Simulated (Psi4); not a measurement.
# CH2BFN− (SMILES N#C[BH2-]F) at CAM-B3LYP/6-311+G(d,p)

Aim: the vertical ionisation energy of CH2BFN− at CAM-B3LYP/6-311+G**, from 2 runs. 

The calculation is run with Psi4 1.11.

1 further run of the same task is left out (set aside as unsound or not needed).

## (1) The system as given

CH2BFN−: 6 atoms, total charge -1, spin state singlet. As SMILES, `N#C[BH2-]F`. The shape is that of a GFN2-xTB optimisation.

Bond lengths: N1–C2 1.156 Å, C2–B3 1.571 Å, B3–F4 1.445 Å, B3–H5 1.222 Å, B3–H6 1.222 Å. Angles: N1–C2–B3 177.0°, C2–B3–F4 110.2°, C2–B3–H5 108.7°, C2–B3–H6 108.7°, F4–B3–H5 108.8°, F4–B3–H6 108.8°, H5–B3–H6 111.7°.

## (2) The energy at CAM-B3LYP/6-311+G(d,p)

Contents of run.py:

```python
import psi4

psi4.set_memory('1600 MB')
psi4.set_num_threads(1)
psi4.set_output_file('psi4.out', False)

mol = psi4.geometry("""
-1 1
N      0.722410    -1.937290     0.820490
C      0.334710    -0.937190     0.389970
B     -0.120860     0.456860    -0.171960
F     -1.451330     0.359680    -0.727330
H      0.651130     0.794000    -1.057090
H     -0.136070     1.263930     0.745910
symmetry c1
no_reorient
no_com
""")

options = {'basis': '6-311+G**', 'puream': True, 'e_convergence': 1e-09, 'd_convergence': 1e-08, 'scf_type': 'pk', 'dft_radial_points': 99, 'dft_spherical_points': 590}
psi4.set_options(options)

e_tot, wfn = psi4.energy('cam-b3lyp', return_wfn=True)
psi4.oeprop(wfn, 'WIBERG_LOWDIN_INDICES', 'DIPOLE', 'MULLIKEN_CHARGES', title='CAM-B3LYP')
print('E =', round(e_tot, 9))
```

Started as:

```console
$ python run.py
```

psi4.out:

```text
[...]
  Running in c1 symmetry.
[...]
  Nuclear repulsion =   87.630670084600936
[...]
  Multiplicity = 1
[...]
  Nalpha       = 15
  Nbeta        = 15
[...]
    Number of basis functions: 100
[...]
   @RKS iter   1:  -218.63821586958636   -1.01671e+00   6.62203e-03 ADIIS/DIIS
[...]
   @RKS iter  12:  -218.84477400631300   -5.34328e-12   3.42977e-09 DIIS
[...]
    Orbital Energies [Eh]
    ---------------------
    Doubly Occupied:
       1A    -24.501498     2A    -14.190374     3A    -10.070345
       4A     -6.623062     5A     -1.023892     6A     -0.794845
       7A     -0.460454     8A     -0.338992     9A     -0.300244
      10A     -0.299395    11A     -0.261451    12A     -0.229187
      13A     -0.216841    14A     -0.195635    15A     -0.152351
[...]
  @RKS Final Energy:  -218.84477400631300
   => Energetics <=
    Nuclear Repulsion Energy =             87.6306700846009363
    One-Electron Energy =                -479.7097521639221895
    Two-Electron Energy =                 193.5576783811718826
    DFT Exchange-Correlation Energy =     -20.3233703081636143
    Empirical Dispersion Energy =           0.0000000000000000
    VV10 Nonlocal Energy =                  0.0000000000000000
    Total Energy =                       -218.8447740063130027
[...]
 Multipole Moments:
 ------------------------------------------------------------------------------------
     Multipole            Electronic (a.u.)      Nuclear  (a.u.)        Total (a.u.)
 ------------------------------------------------------------------------------------
 L = 1.  Multiply by 2.5417464519 to convert [e a0] to [Debye]
 Dipole X            :         11.7068865          -11.5010244            0.2058621
 Dipole Y            :         22.7998507          -21.9299315            0.8699192
 Dipole Z            :         -0.8296188            0.6922067           -0.1374121
 Magnitude           :                                                    0.9044450
[...]
  Mulliken Charges: (a.u.)
   Center  Symbol    Alpha    Beta     Spin     Total
       1     N     3.72431  3.72431  0.00000 -0.44862
       2     C     3.00895  3.00895  0.00000 -0.01791
       3     B     2.48497  2.48497  0.00000  0.03006
       4     F     4.64977  4.64977  0.00000 -0.29953
       5     H     0.56600  0.56600  0.00000 -0.13199
       6     H     0.56601  0.56601  0.00000 -0.13201
   Total alpha = 15.00000, Total beta = 15.00000, Total charge = -1.00000
  Wiberg Bond Indices using Orthogonal Lowdin Orbitals:
[...]
```

Standard output:

```text
E = -218.844774006
```

Wall time 12 s (1 thread of AMD EPYC 9R45 (Zen 5), shared host); peak memory 0.79 GiB.

## (3) Doublet neutral CH2BFN: energy and gradient at UCAM-B3LYP/6-311+G(d,p)

Contents of calc.dat:

```
memory 1.6 GB

molecule geom {
  0 2
  N      1.36515705    -3.66094752     1.55050139
  C      0.63251023    -1.77103243     0.73693650
  B     -0.22839230     0.86334028    -0.32495730
  F     -2.74261622     0.67969669    -1.37445450
  H      1.23045737     1.50044254    -1.99761059
  H     -0.25713503     2.38848154     1.40956561
  units au
  symmetry c1
}

set {
  reference uks
  puream true
  e_convergence 1e-09
  d_convergence 1e-08
  scf_type pk
  dft_radial_points 99
  dft_spherical_points 590
  maxiter 200
}

gradient("cam-b3lyp/6-311+G**")
```

Started as:

```console
$ psi4 -i calc.dat -o calc.out -n 1
```

calc.out (excerpt; [...] marks lines left out):

```text
[...]
  Running in c1 symmetry.
[...]
  Nuclear repulsion =   87.630670142142932
[...]
  Multiplicity = 2
[...]
  Nalpha       = 15
  Nbeta        = 14
[...]
    Number of basis functions: 100
[...]
   @UKS iter   1:  -218.52707776842334   -9.05575e-01   5.18528e-03 DIIS/ADIIS
[...]
   @UKS iter  17:  -218.65103150470540   -6.16751e-12   3.93568e-09 DIIS
[...]
   @S^2 Observed:                7.653834423E-01
[...]
  @UKS Final Energy:  -218.65103150470540
   => Energetics <=
    Nuclear Repulsion Energy =             87.6306701421429324
    One-Electron Energy =                -472.3069718906126013
    Two-Electron Energy =                 186.1341217714838194
    DFT Exchange-Correlation Energy =     -20.1088515277195725
    Empirical Dispersion Energy =           0.0000000000000000
    VV10 Nonlocal Energy =                  0.0000000000000000
    Total Energy =                       -218.6510315047054007
[...]
 Multipole Moments:
 ------------------------------------------------------------------------------------
     Multipole            Electronic (a.u.)      Nuclear  (a.u.)        Total (a.u.)
 ------------------------------------------------------------------------------------
 L = 1.  Multiply by 2.5417464519 to convert [e a0] to [Debye]
 Dipole X            :         -1.6591059            1.9589977            0.2998919
 Dipole Y            :         -0.0811856            1.1493628            1.0681772
 Dipole Z            :         -0.7034358            0.5560776           -0.1473582
 Magnitude           :                                                    1.1192194
[...]
  -Total Gradient:
     Atom            X                  Y                   Z
    ------   -----------------  -----------------  -----------------
       1       -0.001952685058     0.005346682461    -0.002228206700
       2        0.002293255893    -0.017042841504     0.005383430962
       3        0.059399071892     0.060870749049     0.010025730857
       4       -0.038527276489    -0.008740913516    -0.014548449779
       5       -0.010571737061    -0.020284154463     0.000536023766
       6       -0.010658258784    -0.020122451409     0.000816719883
[...]
```

Run time: 32 s. Hardware: 1 thread of AMD EPYC 9R45 (Zen 5), shared host; peak memory 0.78 GiB.

## (4) Summary of results

At CAM-B3LYP/6-311+G**:

```
                                                              quantity          value
                                         singlet CH2BFN−: total energy  -218.84477 Eh
                                          singlet CH2BFN−: HOMO energy       -4.15 eV
                                          singlet CH2BFN−: LUMO energy        4.36 eV
singlet CH2BFN−: HOMO–LUMO gap (to an unbound level, set by the basis)        8.50 eV
                                  doublet neutral CH2BFN: total energy  -218.65103 Eh
                                 doublet neutral CH2BFN: dipole moment         2.84 D
            doublet neutral CH2BFN: HOMO energy (highest over α and β)      -11.75 eV
             doublet neutral CH2BFN: LUMO energy (lowest over α and β)       -6.42 eV
                                          doublet neutral CH2BFN: ⟨S²⟩          0.765
                      doublet neutral CH2BFN: largest force on an atom     4.404 eV/Å
                   vertical detachment energy (to the doublet neutral)       5.272 eV
```

In words: The vertical ionisation energy comes to 5.27 eV (509 kJ/mol). −ε(HOMO) before ionisation, 4.15 eV, is 1.13 eV below this ionisation energy.
